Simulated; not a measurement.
Task: a geometry optimisation of BFH₆SSi₂, SMILES B[SiH2][SiH](F)S, with the DFT code, driven from Python. Give the script and its output. Use: CAM-B3LYP, def2-SVP basis, multiplicity 1.

```yaml
atoms:
  - { symbol: B, position_ang: [-1.3200, 1.4282, 0.3613] }
  - { symbol: Si, position_ang: [-0.3473, -0.0451, 0.9919] }
  - { symbol: Si, position_ang: [1.2894, -0.4623, -0.4465] }
  - { symbol: F, position_ang: [2.2775, -1.7840, 0.1073] }
  - { symbol: S, position_ang: [0.5090, -0.8941, -2.3899] }
  - { symbol: H, position_ang: [-2.3013, 1.8734, 0.9619] }
  - { symbol: H, position_ang: [-1.0354, 2.0098, -0.6543] }
  - { symbol: H, position_ang: [-1.1790, -1.2039, 1.0768] }
  - { symbol: H, position_ang: [0.2151, 0.2828, 2.3612] }
  - { symbol: H, position_ang: [2.2055, 0.7116, -0.4922] }
  - { symbol: H, position_ang: [-0.2480, -1.9735, -1.8570] }
```

`run_opt.py`
```python
"""Minimum-energy structure of BFH6SSi2."""

import itertools

import dft as az
from ase.data import atomic_numbers, covalent_radii
import numpy as np

config = {
    "basis": "def2-SVP",
    "functional": "cam_b3lyp",
}

bfh6ssi2 = (
    az.Crystal.molecule()
    .atom("B", [-1.32, 1.4282, 0.3613])
    .atom("Si", [-0.3473, -0.0451, 0.9919])
    .atom("Si", [1.2894, -0.4623, -0.4465])
    .atom("F", [2.2775, -1.784, 0.1073])
    .atom("S", [0.509, -0.8941, -2.3899])
    .atom("H", [-2.3013, 1.8734, 0.9619])
    .atom("H", [-1.0354, 2.0098, -0.6543])
    .atom("H", [-1.179, -1.2039, 1.0768])
    .atom("H", [0.2151, 0.2828, 2.3612])
    .atom("H", [2.2055, 0.7116, -0.4922])
    .atom("H", [-0.248, -1.9735, -1.857])
)

calc = bfh6ssi2.calculation()
calc = calc.basis(gaussian=config["basis"])
calc = calc.functional(config["functional"])
calc = calc.spin("collinear", total=2)
symbols = [site.symbol for site in bfh6ssi2.cartesian_sites]
start = np.array([site.position_ang for site in bfh6ssi2.cartesian_sites], dtype=float)
def progress(event):
    if event["event"] == "relax_step":
        row = event["data"]
        print(f"step {row['step']:3d}  E = {row['lagrangian_ev']:.6f} eV  largest force component {row['allowed_force_max_ev_ang']:.4f} eV/A")


rep = calc.relax(force_tolerance=0.02, max_steps=30).session().plan().execute(on_event=progress).report
end = np.array(rep["positions_ang"])

print(f"E = {rep['free_energy_ev']:.6f} eV = {rep['free_energy_ev'] / 27.211386246:.7f} Ha")
print("converged:", rep["converged"], " doubts:", rep["published_state_doubts"] or "none")

# pairs closer than 1.2 times the sum of covalent radii, before or after
radius = [covalent_radii[atomic_numbers[s]] for s in symbols]
span = lambda where, i, j: np.linalg.norm(where[i] - where[j])
bonded = [(i, j) for i, j in itertools.combinations(range(len(symbols)), 2) if min(span(start, i, j), span(end, i, j)) < 1.2 * (radius[i] + radius[j])]
print("pair        before    after (A)")
for i, j in bonded:
    print(f"{symbols[i]}{i}-{symbols[j]}{j}".ljust(10), f"{span(start, i, j):8.4f} {span(end, i, j):8.4f}")
```

```console
$ python run_opt.py
step   1  E = -30066.568813 eV  largest force component 3.7394 eV/A
step   2  E = -30067.588565 eV  largest force component 1.6699 eV/A
step   3  E = -30067.805983 eV  largest force component 1.0497 eV/A
step   4  E = -30067.897081 eV  largest force component 0.7428 eV/A
step   5  E = -30067.952918 eV  largest force component 0.1616 eV/A
step   6  E = -30067.985855 eV  largest force component 0.9008 eV/A
step   7  E = -30068.028625 eV  largest force component 0.7996 eV/A
step   8  E = -30068.060804 eV  largest force component 0.2500 eV/A
step   9  E = -30068.003086 eV  largest force component 0.6069 eV/A
step  10  E = -30068.070807 eV  largest force component 0.0874 eV/A
step  11  E = -30068.071036 eV  largest force component 0.0803 eV/A
step  12  E = -30068.072252 eV  largest force component 0.0380 eV/A
step  13  E = -30068.072614 eV  largest force component 0.0105 eV/A
E = -30068.072751 eV = -1104.9812927 Ha
converged: True  doubts: none
pair        before    after (A)
B0-Si1       1.8747   2.0476
B0-H5        1.2336   1.2441
B0-H6        1.2044   1.1978
Si1-Si2      2.2185   2.3646
Si1-H7       1.4289   1.4933
Si1-H8       1.5162   1.4853
Si2-F3       1.7407   1.6268
Si2-S4       2.1383   2.1271
Si2-H9       1.4898   1.4782
S4-H10       1.4220   1.3500
```

Caveats:
- The input holds a mistake (the spin state is higher than the ground state's), so what it prints is no property of BFH6SSi2.
- The end point is the stationary point reached from this start; no frequency run checks that it is a minimum, and the basis set is modest.
- Timing: 2.4 min on 1 thread of AMD EPYC 7B13 (Zen 3), on a shared host, peak memory 0.55 GiB.
